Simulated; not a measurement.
# SnP5: one candidate of a structure search, part 2 of 2

The task: take a trial cell of SnP5 to zero force and stress.

DFT PBE, scalar-relativistic, plane waves, PAW.

## (4) Another rough relaxation

The end of the coarse run is made exact in the group found at a tolerance of 0.06 Å and reduced to its primitive cell.

The input, input.yaml:

```yaml
crystal:
  lattice:
    - [4.1137990642, 0.0, 0.0]
    - [0.0, 4.1137990642, 0.0]
    - [0.0, 0.0, 7.1175663504]
  atoms:
    - { symbol: Sn, position: [0.0, 0.0, 0.5] }
    - { symbol: P, position: [0.5, 0.5, 0.8315101819] }
    - { symbol: P, position: [0.5, 0.5, 0.1684898181] }
    - { symbol: P, position: [0.5, 0.5, 0.5] }
    - { symbol: P, position: [0.0, 0.5, 0.0] }
    - { symbol: P, position: [0.5, 0.0, 0.0] }
basis:
  ecutwfc: 420
kpoints:
  mp_grid: { grid: [4, 4, 4] }
hamiltonian:
  xc: pbe
scf:
  occupations: { method: gaussian, width: 0.1 }
  lower_state_search: "off"
output:
  forces: true
  stress: true
  eigenvalues: true
relax:
  adjacent_minimum: "off"
  f_tol: 0.04
  max_steps: 70
  cell: { stress_tol: 0.4 }
```

The run is started by

```bash
dft run input.yaml --threads 1 --pin off --max-ram 2560MiB --backend cpu --events-out ev --progress --plain --runs-dir out
```

Standard output, cut to the lines that bear on the results:

```text
[...]
relax step   8: F+E_penalty+E_count = -9799.70624440 eV  Δ(F+E_penalty+E_count) = -6.625e-4 eV  max|allowed force component| = 7.865e-3 eV/Å  Δτ_max = 0.0000 Å  P = +0.003 GPa  Ω = 122.880 Å³  stress off target by 3.92e-2 GPa  SCF on the basis re-selected at this cell (its energy is not [...]
SCF converged after 3 iterations
Free energy (F): -9799.706244 eV
[...]
E sigma→0 (E₀):  -9799.692745 eV
[...]
    - [0.0, 0.0, 7.368930476155841]
  atoms:
    - { symbol: Sn, position: [-3.6057112051632845e-35, -2.0116393874959994e-36, 0.49999999999999994] }
    - { symbol: P, position: [0.5, 0.5, 0.830451211289261] }
    - { symbol: P, position: [0.5, 0.5, 0.1695487887107389] }
    - { symbol: P, position: [0.5, 0.5, 0.49999999999999994] }
    - { symbol: P, position: [-5.068721668796738e-35, 0.5, 1.0155176822244148e-20] }
    - { symbol: P, position: [0.5, 4.2061550829461834e-36, 1.0155176822244148e-20] }
```

Run time: 62 s. Hardware: 1 thread of Intel Xeon at 2.50GHz (Skylake/Cascade Lake), shared host; peak memory 0.41 GiB.

## (5) Full relaxation

The end of the coarse run is made exact in the group found at a tolerance of 0.06 Å and reduced to its primitive cell.

The input, input.yaml:

```yaml
crystal:
  lattice:
    - [4.0835573322, 0.0, 0.0]
    - [0.0, 4.0835573322, 0.0]
    - [0.0, 0.0, 7.3689304762]
  atoms:
    - { symbol: Sn, position: [0.0, 0.0, 0.5] }
    - { symbol: P, position: [0.5, 0.5, 0.8304512113] }
    - { symbol: P, position: [0.5, 0.5, 0.1695487887] }
    - { symbol: P, position: [0.5, 0.5, 0.5] }
    - { symbol: P, position: [0.0, 0.5, 0.0] }
    - { symbol: P, position: [0.5, 0.0, 0.0] }
basis:
  ecutwfc: 420
kpoints:
  mp_grid: { grid: [10, 10, 6] }
hamiltonian:
  xc: pbe
scf:
  occupations: { method: gaussian, width: 0.1 }
output:
  forces: true
  stress: true
  eigenvalues: true
  write_density: true
  write_potential: true
  elf: true
  volumetric_format: npy
relax:
  adjacent_minimum: "off"
  f_tol: 0.01
  max_steps: 80
  cell: { stress_tol: 0.05 }
```

The run is started by

```bash
dft run input.yaml --threads 1 --pin off --max-ram 2560MiB --backend cpu --events-out ev --progress --plain --runs-dir out
```

Standard output:

```text
Warning: RAYON_NUM_THREADS=1 ignored (pool sized by the plan → 1); use --threads N
[... 9 set-up lines as earlier in the session ...]
Crystal: 6 atoms, lattice volume = 122.880 Å³
Basis set: ecut = 420 eV, 2409 PW (Γ), exchange–correlation on 60×60×100 points (8 copies of the dense FFT grid, shifted against one another)
Bands: 26, of which v1, the nominal top of the filled ones, is band 20 counted from 1 (19 counted from 0)
[... 2 set-up lines as earlier in the session ...]
k-points: 84 of 600
[... 8 set-up lines as earlier in the session ...]
SCF iter   1: F=—  HF=-9799.583045 eV  |F-HF|=—  |Δ(HF+E_count)|=         —  Δρ=4.15e-3  dr2=5.67e-2  ethr=1.77e-3  ⟨swp⟩=8.1  Hψ=12542  notcnv=0
preconditioner: auto → Kerker (q_TF=auto, 2.253 Å⁻¹)  [metal: Δε(μ)=0.003 eV  Ē_g=8.231 eV  σ=0.100 eV  W_gap=0.02  n_scr=20 (ndim 8)  ℏωp=18.0 eV  f_vac=0.000  D(μ)=4.22/eV (n_scr^D=36)]
SCF iter   2: F=—  HF=-9799.574218 eV  |F-HF|=—  |Δ(HF+E_count)|=   8.83e-3  Δρ=1.54e-3  dr2=4.43e-3  ethr=1.45e-4  ⟨swp⟩=2.1  Hψ=3247  notcnv=0  defer=1
SCF iter   3: F=—  HF=-9799.574029 eV  |F-HF|=—  |Δ(HF+E_count)|=   1.89e-4  Δρ=6.02e-4  dr2=4.57e-4  ethr=1.14e-5  ⟨swp⟩=2.2  Hψ=2881  notcnv=0  defer=1
SCF iter   4: F=—  HF=-9799.574122 eV  |F-HF|=—  |Δ(HF+E_count)|=   9.33e-5  Δρ=1.24e-4  dr2=3.77e-5  ethr=1.17e-6  ⟨swp⟩=2.0  Hψ=3092  notcnv=0  defer=1
SCF iter   5: F=—  HF=-9799.574122 eV  |F-HF|=—  |Δ(HF+E_count)|=   1.39e-7  Δρ=5.23e-5  dr2=5.71e-6  ethr=9.66e-8  ⟨swp⟩=2.9  Hψ=3769  notcnv=0  defer=1
SCF iter   6: F=—  HF=-9799.574125 eV  |F-HF|=—  |Δ(HF+E_count)|=   2.70e-6  Δρ=1.60e-5  dr2=7.56e-7  ethr=1.46e-8  ⟨swp⟩=2.7  Hψ=3605  notcnv=0  defer=1
SCF iter   7: F=-9799.574125 eV  HF=-9799.574125 eV  |F-HF|=1.27e-8  |Δ(HF+E_count)|=   3.93e-7  Δρ=5.51e-6  dr2=6.01e-8  ethr=2.56e-10  ⟨swp⟩=14.4  Hψ=19090  notcnv=0
SCF 1 converged in 7 iterations: F = -9799.574125 eV  dr2 = 6.01e-8
relax step   1: F+E_penalty+E_count = -9799.57412549 eV  Δ(F+E_penalty+E_count) = +0.000e0 eV  max|allowed force component| = 7.671e-1 eV/Å  Δτ_max = 0.0000 Å  P = +0.216 GPa  Ω = 122.880 Å³  (7 SCF iters, dr2 threshold 1.00e-7 eV, accepted)
Crystal: 6 atoms, lattice volume = 121.796 Å³
Basis set: ecut = 420 eV, 2393 PW (Γ), exchange–correlation on 60×60×100 points (8 copies of the dense FFT grid, shifted against one another)
[... 2 set-up lines as earlier in the session ...]
iter 1 solved again at ethr=2.35e-5 eV; its pass at ethr=3.10e-3 eV (dr2=9.17e-3 eV) is discarded
SCF iter   1: F=—  HF=-9799.617804 eV  |F-HF|=—  |Δ(HF+E_count)|=         —  Δρ=1.50e-3  dr2=8.99e-3  ethr=2.35e-5  ⟨swp⟩=2.0  Hψ=13629  notcnv=0
preconditioner: auto → Kerker (q_TF=auto, 2.257 Å⁻¹)  [metal: Δε(μ)=0.008 eV  Ē_g=8.249 eV  σ=0.100 eV  W_gap=0.05  n_scr=20 (ndim 8)  ℏωp=18.1 eV  f_vac=0.000  D(μ)=3.95/eV (n_scr^D=36)]
SCF iter   2: F=—  HF=-9799.616664 eV  |F-HF|=—  |Δ(HF+E_count)|=   1.14e-3  Δρ=7.04e-4  dr2=1.33e-3  ethr=2.31e-5  ⟨swp⟩=1.2  Hψ=2219  notcnv=0
SCF iter   3: F=—  HF=-9799.616425 eV  |F-HF|=—  |Δ(HF+E_count)|=   2.38e-4  Δρ=2.08e-4  dr2=7.68e-5  ethr=3.41e-6  ⟨swp⟩=2.1  Hψ=2800  notcnv=0
SCF iter   4: F=—  HF=-9799.616414 eV  |F-HF|=—  |Δ(HF+E_count)|=   1.12e-5  Δρ=4.39e-5  dr2=2.48e-6  ethr=1.97e-7  ⟨swp⟩=2.4  Hψ=3272  notcnv=0
SCF iter   5: F=-9799.616415 eV  HF=-9799.616416 eV  |F-HF|=7.46e-8  |Δ(HF+E_count)|=   1.32e-6  Δρ=1.10e-5  dr2=3.45e-7  ethr=1.54e-9  ⟨swp⟩=14.0  Hψ=18528  notcnv=0
SCF 2 converged in 5 iterations: F = -9799.616415 eV  dr2 = 3.45e-7
relax step   2: F+E_penalty+E_count = -9799.61641546 eV  Δ(F+E_penalty+E_count) = -4.229e-2 eV  max|allowed force component| = 6.112e-1 eV/Å  Δτ_max = 0.0279 Å  P = +0.372 GPa  Ω = 121.796 Å³  energy of the carried Pulay correction = +1.668e-4 eV  (5 SCF iters, dr2 threshold 6.00e-7 eV, accepted)
Crystal: 6 atoms, lattice volume = 116.640 Å³
Basis set: ecut = 420 eV, 2297 PW (Γ), exchange–correlation on 60×60×100 points (8 copies of the dense FFT grid, shifted against one another)
iter 1 solved again at ethr=6.28e-4 eV; its pass at ethr=3.10e-3 eV (dr2=2.45e-1 eV) is discarded
SCF iter   1: F=—  HF=-9799.748976 eV  |F-HF|=—  |Δ(HF+E_count)|=         —  Δρ=8.12e-3  dr2=2.38e-1  ethr=6.28e-4  ⟨swp⟩=1.3  Hψ=16074  notcnv=0
preconditioner: auto → Kerker (q_TF=auto, 2.273 Å⁻¹)  [metal: Δε(μ)=0.013 eV  Ē_g=8.300 eV  σ=0.100 eV  W_gap=0.07  n_scr=16 (ndim 8)  ℏωp=18.5 eV  f_vac=0.000  D(μ)=1.97/eV (n_scr^D=8)]
SCF iter   2: F=—  HF=-9799.719584 eV  |F-HF|=—  |Δ(HF+E_count)|=   2.94e-2  Δρ=4.34e-3  dr2=7.00e-2  ethr=6.10e-4  ⟨swp⟩=1.4  Hψ=2253  notcnv=0
SCF iter   3: F=—  HF=-9799.709887 eV  |F-HF|=—  |Δ(HF+E_count)|=   9.70e-3  Δρ=8.33e-4  dr2=1.55e-3  ethr=1.79e-4  ⟨swp⟩=2.1  Hψ=2773  notcnv=0
SCF iter   4: F=—  HF=-9799.710075 eV  |F-HF|=—  |Δ(HF+E_count)|=   1.88e-4  Δρ=2.46e-4  dr2=1.47e-4  ethr=3.97e-6  ⟨swp⟩=2.3  Hψ=3414  notcnv=0  defer=1
SCF iter   5: F=—  HF=-9799.710142 eV  |F-HF|=—  |Δ(HF+E_count)|=   6.77e-5  Δρ=6.89e-5  dr2=8.02e-6  ethr=3.76e-7  ⟨swp⟩=2.4  Hψ=3108  notcnv=0  defer=1
SCF iter   6: F=—  HF=-9799.710144 eV  |F-HF|=—  |Δ(HF+E_count)|=   1.50e-6  Δρ=2.25e-5  dr2=9.07e-7  ethr=2.06e-8  ⟨swp⟩=2.0  Hψ=3779  notcnv=0  defer=1
SCF iter   7: F=-9799.710144 eV  HF=-9799.710144 eV  |F-HF|=3.02e-9  |Δ(HF+E_count)|=   1.34e-7  Δρ=6.28e-6  dr2=7.64e-8  ethr=1.54e-9  ⟨swp⟩=14.0  Hψ=17883  notcnv=0
SCF 3 converged in 7 iterations: F = -9799.710144 eV  dr2 = 7.64e-8
relax step   3: F+E_penalty+E_count = -9799.71014389 eV  Δ(F+E_penalty+E_count) = -9.373e-2 eV  max|allowed force component| = 4.142e-1 eV/Å  Δτ_max = 0.1855 Å  P = +0.983 GPa  Ω = 116.640 Å³  energy of the carried Pulay correction = +9.808e-4 eV  (7 SCF iters, dr2 threshold 6.00e-7 eV, accepted)
[... 12 lines left out ...]
relax step   4: F+E_penalty+E_count = -9799.74211305 eV  Δ(F+E_penalty+E_count) = -3.197e-2 eV  max|allowed force component| = 2.110e-2 eV/Å  Δτ_max = 0.0728 Å  P = -0.328 GPa  Ω = 120.902 Å³  energy of the carried Pulay correction = +3.054e-4 eV  (6 SCF iters, dr2 threshold 6.00e-7 eV, accepted)
[... 10 lines left out ...]
relax step   5: F+E_penalty+E_count = -9799.74349336 eV  Δ(F+E_penalty+E_count) = -1.380e-3 eV  max|allowed force component| = 6.177e-2 eV/Å  Δτ_max = 0.0047 Å  P = +0.234 GPa  Ω = 119.509 Å³  energy of the carried Pulay correction = +5.235e-4 eV  (5 SCF iters, dr2 threshold 6.00e-7 eV, accepted)
[... 11 lines left out ...]
relax step   6: F+E_penalty+E_count = -9799.74438147 eV  Δ(F+E_penalty+E_count) = -8.881e-4 eV  max|allowed force component| = 7.070e-3 eV/Å  Δτ_max = 0.0022 Å  P = -0.014 GPa  Ω = 120.006 Å³  energy of the carried Pulay correction = +4.455e-4 eV  (5 SCF iters, dr2 threshold 3.41e-7 eV, accepted)
[... 8 lines left out ...]
relax step   7: F+E_penalty+E_count = -9799.74440076 eV  Δ(F+E_penalty+E_count) = -1.929e-5 eV  max|allowed force component| = 4.461e-4 eV/Å  Δτ_max = 0.0005 Å  P = +0.010 GPa  Ω = 119.961 Å³  energy of the carried Pulay correction = +4.525e-4 eV  (4 SCF iters, dr2 threshold 7.55e-9 eV, accepted)
Basis set: ecut = 420 eV, 2385 PW (Γ), exchange–correlation on 54×54×108 points (8 copies of the dense FFT grid, shifted against one another)
[... 1 set-up line as earlier in the session ...]
iter 1 solved again at ethr=4.05e-7 eV; its pass at ethr=3.10e-3 eV (dr2=1.58e-4 eV) is discarded
SCF iter   1: F=—  HF=-9799.744459 eV  |F-HF|=—  |Δ(HF+E_count)|=         —  Δρ=4.87e-5  dr2=3.06e-7  ethr=4.05e-7  ⟨swp⟩=3.8  Hψ=18028  notcnv=0
SCF iter   2: F=—  HF=-9799.744459 eV  |F-HF|=—  |Δ(HF+E_count)|=   6.20e-7  Δρ=2.63e-5  dr2=9.33e-8  ethr=7.85e-10  ⟨swp⟩=2.9  Hψ=4197  notcnv=0
SCF iter   3: F=—  HF=-9799.744460 eV  |F-HF|=—  |Δ(HF+E_count)|=   7.28e-7  Δρ=2.49e-6  dr2=4.59e-9  ethr=2.39e-10  ⟨swp⟩=2.0  Hψ=3836  notcnv=0
SCF iter   4: F=—  HF=-9799.744460 eV  |F-HF|=—  |Δ(HF+E_count)|=   2.36e-9  Δρ=1.18e-6  dr2=1.01e-9  ethr=1.18e-11  ⟨swp⟩=2.0  Hψ=3824  notcnv=0
SCF iter   5: F=—  HF=-9799.744460 eV  |F-HF|=—  |Δ(HF+E_count)|=  2.00e-10  Δρ=1.69e-7  dr2=6.21e-11  ethr=2.60e-12  ⟨swp⟩=2.0  Hψ=3678  notcnv=0
SCF iter   6: F=-9799.744460 eV  HF=-9799.744460 eV  |F-HF|=7.28e-12  |Δ(HF+E_count)|=  3.27e-11  Δρ=9.84e-8  dr2=1.31e-11  ethr=1.00e-12  ⟨swp⟩=9.3  Hψ=12351  notcnv=0
SCF 8 converged in 6 iterations: F = -9799.744460 eV  dr2 = 1.31e-11
relax step   8: F+E_penalty+E_count = -9799.74446000 eV  Δ(F+E_penalty+E_count) = -5.925e-5 eV  max|allowed force component| = 3.492e-4 eV/Å  Δτ_max = 0.0000 Å  P = +0.014 GPa  Ω = 119.961 Å³  stress off target by 4.72e-2 GPa  SCF on the basis re-selected at this cell (its energy is not comparable with the rows above)  (6 SCF iters)
basis re-selected at this cell: Δ(F+E_penalty+E_count) = -5.925e-5 eV, ΔP = +0.004 GPa vs the last step (what re-selecting the basis moved, of the pressure what is left beyond the Pulay correction that the steps carried, after the strain that the cell walked since its last selection, with what the two solves' SCF thresholds leave and, on support functions, any second-order correction that the steps lacked; it is no measure of the basis error at this ecutwfc). The dense FFT grid was sized anew with the basis: this SCF ran on 27×27×54 points, the steps before it on 30×30×50, so part of this shift can come from that change (see relax.cell in the input reference). This SCF's stress stands 4.72e-2 GPa from its target on what of the cell is left free (relax.cell.stress_tol is 5.00e-2 GPa) and its largest allowed force component is 3.49e-4 eV/Å (relax.f_tol is 1.00e-2 eV/Å): within both
SCF converged after 6 iterations
Free energy (F): -9799.744460 eV
Harris-Foulkes:  -9799.744460 eV  (|F-HF|=7.28e-12)
Internal energy: -9799.731596 eV  (E = F + TS)
E sigma→0 (E₀):  -9799.738028 eV
Entropy (-TS):   -0.012864 eV (-2.144 meV/atom)
Fermi energy:    8.462307 eV
--- Per-component energies (eV) ---
  E_band       = -62.815361
  E_kinetic    = 533.346574
  E_local      = -1420.332506  (includes V_loc(G=0)·N_el)
  E_nonlocal   = 135.484317
  E_hartree    = 738.099036
  E_xc         = -688.175829
  E_vxc        = -397.628507  (∫ρ·V_xc dr)
  E_paw        = -6980.855568  (= ΣΔE_a)
  E_vpaw       = -389.883267  (= ΣTr[D̂ρ^β])
  E_aug_tail   = 0.000016  (compensation charges beyond the density's cutoff)
  E_ewald      = -2117.297637
  E_smearing   = -0.012864  (= −TS)
  E_closure    = 0.000000  (closes the sum)
  Σ components = -9799.744460   (vs F -9799.744460, Δ=0.00e0)
--- Forces (eV/Å), atoms counted from 1 ---
  atom   1  Sn    -0.00000000     0.00000000     0.00000000
  atom   2  P      0.00000000     0.00000000    -0.00034925
  atom   3  P      0.00000000     0.00000000     0.00034925
  atom   4  P      0.00000000     0.00000000     0.00000000
  atom   5  P      0.00000000     0.00000000     0.00000000
  atom   6  P     -0.00000000     0.00000000     0.00000000
  max |Σ_I F_I| component: 4.24e-30 eV/Å
--- Stress (GPa, compression-positive) ---
       -0.002324       0.000000       0.000000
        0.000000      -0.002324       0.000000
        0.000000       0.000000       0.047238
  P = ⅓ Tr σ = 0.0142 GPa (0.142 kbar)
--- Band table (eV; the first three rows and the last of 84) ---
  k-point 0: bands = ["-13.1275", "-13.0782", "-13.0782", "-13.0614", "-13.0508", "-7.0747", "-3.9714", "-2.9724", "0.6408", "2.0376", "2.3144", "2.3144", "3.4430", "4.4690", "5.6598", "5.6598", "6.3006", "6.7556", "6.7556", "7.5816", "8.5153", "9.9210", "9.9210", "11.9228", "11.9240", "12.7914"]
  k-point 1: bands = ["-13.1275", "-13.0782", "-13.0782", "-13.0614", "-13.0508", "-7.0604", "-4.2093", "-2.5894", "0.6410", "1.4895", "2.3224", "2.3224", "3.6153", "4.6487", "5.5027", "5.5027", "6.4937", "7.0089", "7.0089", "7.5725", "8.7734", "9.8777", "9.8777", "11.4226", "12.0037", "12.3794"]
  k-point 2: bands = ["-13.1274", "-13.0782", "-13.0782", "-13.0614", "-13.0508", "-7.0303", "-4.5093", "-1.8787", "0.5565", "0.6412", "2.3388", "2.3388", "3.7737", "4.7685", "5.2810", "5.2810", "7.2159", "7.4644", "7.4644", "7.5545", "9.4159", "9.7458", "9.7458", "10.3862", "11.7897", "11.7897"]
  k-point 83: bands = ["-13.0990", "-13.0990", "-13.0867", "-13.0867", "-13.0106", "-4.2892", "-3.1649", "-2.8287", "-2.8287", "0.3594", "1.6941", "2.2637", "2.5110", "2.5110", "2.7463", "4.4127", "4.4127", "8.0919", "8.0919", "9.3280", "9.4167", "10.2564", "11.2745", "11.3027", "13.1454", "13.7061"]
--- Relaxed structure (7 steps of the walk, 7 accepted, 1 SCFs on fresh bases) ---
  F+E_penalty+E_count = -9799.74446000 eV   max|allowed force component| = 3.492e-4 eV/Å   (the final SCF, on the basis selected at the relaxed cell)
  cell:  # Å, volume = 119.9612 Å³
    - [3.950711460430265, 1.502826427726737e-33, 0.0]
    - [1.502826427726737e-33, 3.950711460430265, 0.0]
    - [0.0, 0.0, 7.6858178306331855]
  atoms:
    - { symbol: Sn, position: [1.6408809084204336e-34, 1.7194859818776997e-35, 0.5] }
    - { symbol: P, position: [0.5, 0.5, 0.8103761621298485] }
    - { symbol: P, position: [0.5, 0.5, 0.1896238378701512] }
    - { symbol: P, position: [0.5, 0.5, 0.5] }
    - { symbol: P, position: [-3.252284914294392e-34, 0.5, 0.0] }
    - { symbol: P, position: [0.5, 3.782869160130936e-35, 0.0] }
```

Run time: 4.9 min. Hardware: 1 thread of Intel Xeon at 2.50GHz (Skylake/Cascade Lake), shared host; peak memory 0.54 GiB.

The steps of the relaxation:

| step | energy from step 1 (eV/cell) | largest force component (eV/Å) | pressure (GPa) | volume (Å³) |
| --- | --- | --- | --- | --- |
| 1 | 0.0000 | 0.7671 | 0.22 | 122.88 |
| 2 | -0.0423 | 0.6112 | 0.37 | 121.80 |
| 3 | -0.1360 | 0.4142 | 0.98 | 116.64 |
| 4 | -0.1680 | 0.0211 | -0.33 | 120.90 |
| 5 | -0.1694 | 0.0618 | 0.23 | 119.51 |
| 6 | -0.1703 | 0.0071 | -0.01 | 120.01 |
| 7 | -0.1703 | 0.0004 | 0.01 | 119.96 |
| 8 | -0.1703 | 0.0003 | 0.01 | 119.96 |

Step 1 is the start. Step 8 repeats the geometry before it on a plane-wave basis chosen anew for that cell, so its energy need not be comparable with the rows above.

|  | before | after | change |
| --- | --- | --- | --- |
| a (Å) | 4.084 | 3.951 | -3.3 % |
| b (Å) | 4.084 | 3.951 | -3.3 % |
| c (Å) | 7.369 | 7.686 | +4.3 % |
| volume (Å³/atom) | 20.48 | 19.99 | -2.4 % |
| shortest distance (Å) | 2.394 | 2.385 | -0.3 % |
| space group (0.01 Å) | P4/mmm | P4/mmm | same |

Forces and stress were held to the start's 16 operations: a distortion of lower symmetry was not tested.

Density in a lattice plane of the grid's cell (edges 3.95 and 7.69 Å, at 0.000 of the third edge), which holds Sn and P.

Values in e/Å³, 12 rows by 6 columns:
```
 0.05  0.11  0.47  0.64  0.47  0.11
 0.02  0.04  0.12  0.20  0.12  0.04
 0.04  0.04  0.04  0.05  0.04  0.04
 0.18  0.12  0.05  0.04  0.05  0.12
 2.95  0.76  0.13  0.06  0.13  0.76
15.78  2.63  0.19  0.08  0.19  2.63
 2.95  0.76  0.13  0.06  0.13  0.76
 0.18  0.12  0.05  0.04  0.05  0.12
 0.04  0.04  0.04  0.05  0.04  0.04
 0.02  0.04  0.12  0.20  0.12  0.04
 0.05  0.11  0.47  0.64  0.47  0.11
 0.08  0.19  0.65  0.03  0.65  0.19
```
Columns run along the first of these edges and rows up along the second, over one cell in 6 and 12 even steps from the bottom left corner. Atoms in the plane (fractional): Sn at (0.00, 0.50), P at (0.50, 0.00).

ELF in the same plane.

Values, 12 rows by 6 columns:
```
0.06 0.31 0.78 0.66 0.78 0.31
0.02 0.06 0.28 0.44 0.28 0.06
0.13 0.07 0.05 0.06 0.05 0.07
0.41 0.38 0.10 0.04 0.10 0.38
0.20 0.34 0.23 0.06 0.23 0.34
0.00 0.20 0.26 0.09 0.26 0.20
0.20 0.34 0.23 0.06 0.23 0.34
0.41 0.38 0.10 0.04 0.10 0.38
0.13 0.07 0.05 0.06 0.05 0.07
0.02 0.06 0.28 0.44 0.28 0.06
0.06 0.31 0.78 0.66 0.78 0.31
0.10 0.52 0.75 0.02 0.75 0.52
```
Columns run along the first of these edges and rows up along the second, over one cell in 6 and 12 even steps from the bottom left corner. Atoms in the plane (fractional): Sn at (0.00, 0.50), P at (0.50, 0.00).

Both are smooth fields of the valence electrons: close to the nuclei they are not physical.

The highest ELF values outside the cores: 0.88 in the shell around P, 0.8 Å from P; 0.86 beside P, off the lines to its neighbours, 0.8 Å from P; 0.83 on the P–P line, 0.8 Å from P.

## (6) Variant: occupations.method tetrahedron_uncorrected, lower_state_search off, width left out

The input, input.yaml:

```yaml
crystal:
  lattice:
    - [3.9507114604, 0.0, 0.0]
    - [0.0, 3.9507114604, 0.0]
    - [0.0, 0.0, 7.6858178306]
  atoms:
    - { symbol: Sn, position: [0.0, 0.0, 0.5] }
    - { symbol: P, position: [0.5, 0.5, 0.8103761621] }
    - { symbol: P, position: [0.5, 0.5, 0.1896238379] }
    - { symbol: P, position: [0.5, 0.5, 0.5] }
    - { symbol: P, position: [0.0, 0.5, 0.0] }
    - { symbol: P, position: [0.5, 0.0, 0.0] }
basis:
  ecutwfc: 420
kpoints:
  mp_grid: { grid: [10, 10, 6] }
hamiltonian:
  xc: pbe
scf:
  occupations: { method: tetrahedron_uncorrected }
  lower_state_search: "off"
output:
  forces: true
  eigenvalues: true
  stress: true
```

The run is started by

```bash
dft run input.yaml --threads 1 --pin off --max-ram 2560MiB --backend cpu --events-out ev --progress --plain --runs-dir out
```

Standard output, cut to the lines that bear on the results:

```text
Warning: RAYON_NUM_THREADS=1 ignored (pool sized by the plan → 1); use --threads N
[...]
[... 4 set-up lines as earlier in the session ...]
[...]
Crystal: 6 atoms, lattice volume = 119.961 Å³
[...]
  atom   3  P      0.00000000     0.00000000    -0.00520055
  atom   4  P      0.00000000     0.00000000     0.00000000
  atom   5  P      0.00000000    -0.00000000     0.00000000
  atom   6  P     -0.00000000     0.00000000     0.00000000
[...]
--- Stress (GPa, compression-positive) ---
        0.066351       0.000000       0.000000
        0.000000       0.066351       0.000000
        0.000000       0.000000       0.065510
  P = ⅓ Tr σ = 0.0661 GPa (0.661 kbar)
--- Band table (eV; the first three rows and the last of 84) ---
[... band rows left out ...]
[...]
```

Run time: 27 s. Hardware: 1 thread of Intel Xeon at 2.50GHz (Skylake/Cascade Lake), shared host; peak memory 0.5 GiB.

```tsv
run	ending	energy change	pressure (GPa)	gap (eV)	force (eV/Å)	cycles	time
step 5	converged	0	0.0	0.00	0.00	-	4.9 min
variant	converged	+15.6 meV/atom (σ→0)	0.1	0.00	0.01	7	27 s
```

Changing the smearing and search for lower states moves the energy by +15.6 meV/atom (σ→0 values).

## (7) Summary of results

The summary covers parts 1 to 2. Changes of volume or cell count from the first structure of part 1.

```
                                  quantity                                                                      value
    symmetry at the end (tolerance 0.05 Å)                                               space group P4/mmm (No. 123)
                         conventional cell  a = 3.951 Å, b = 3.951 Å, c = 7.686 Å, α = 90.00°, β = 90.00°, γ = 90.00°
                                    volume                                                              19.99 Å³/atom
energy over the elements, grey Sn, black P                                                              +0.47 eV/atom
                           gap on the mesh                                                               none (metal)
```

**Reading.** The space group P4/mmm (No. 123) is kept, and the volume per atom shrinks by 4.3 % from the first guess. With a positive formation energy it can't be a ground state. No finished test with a distortion of lower symmetry is shown, so the end may be a saddle point.
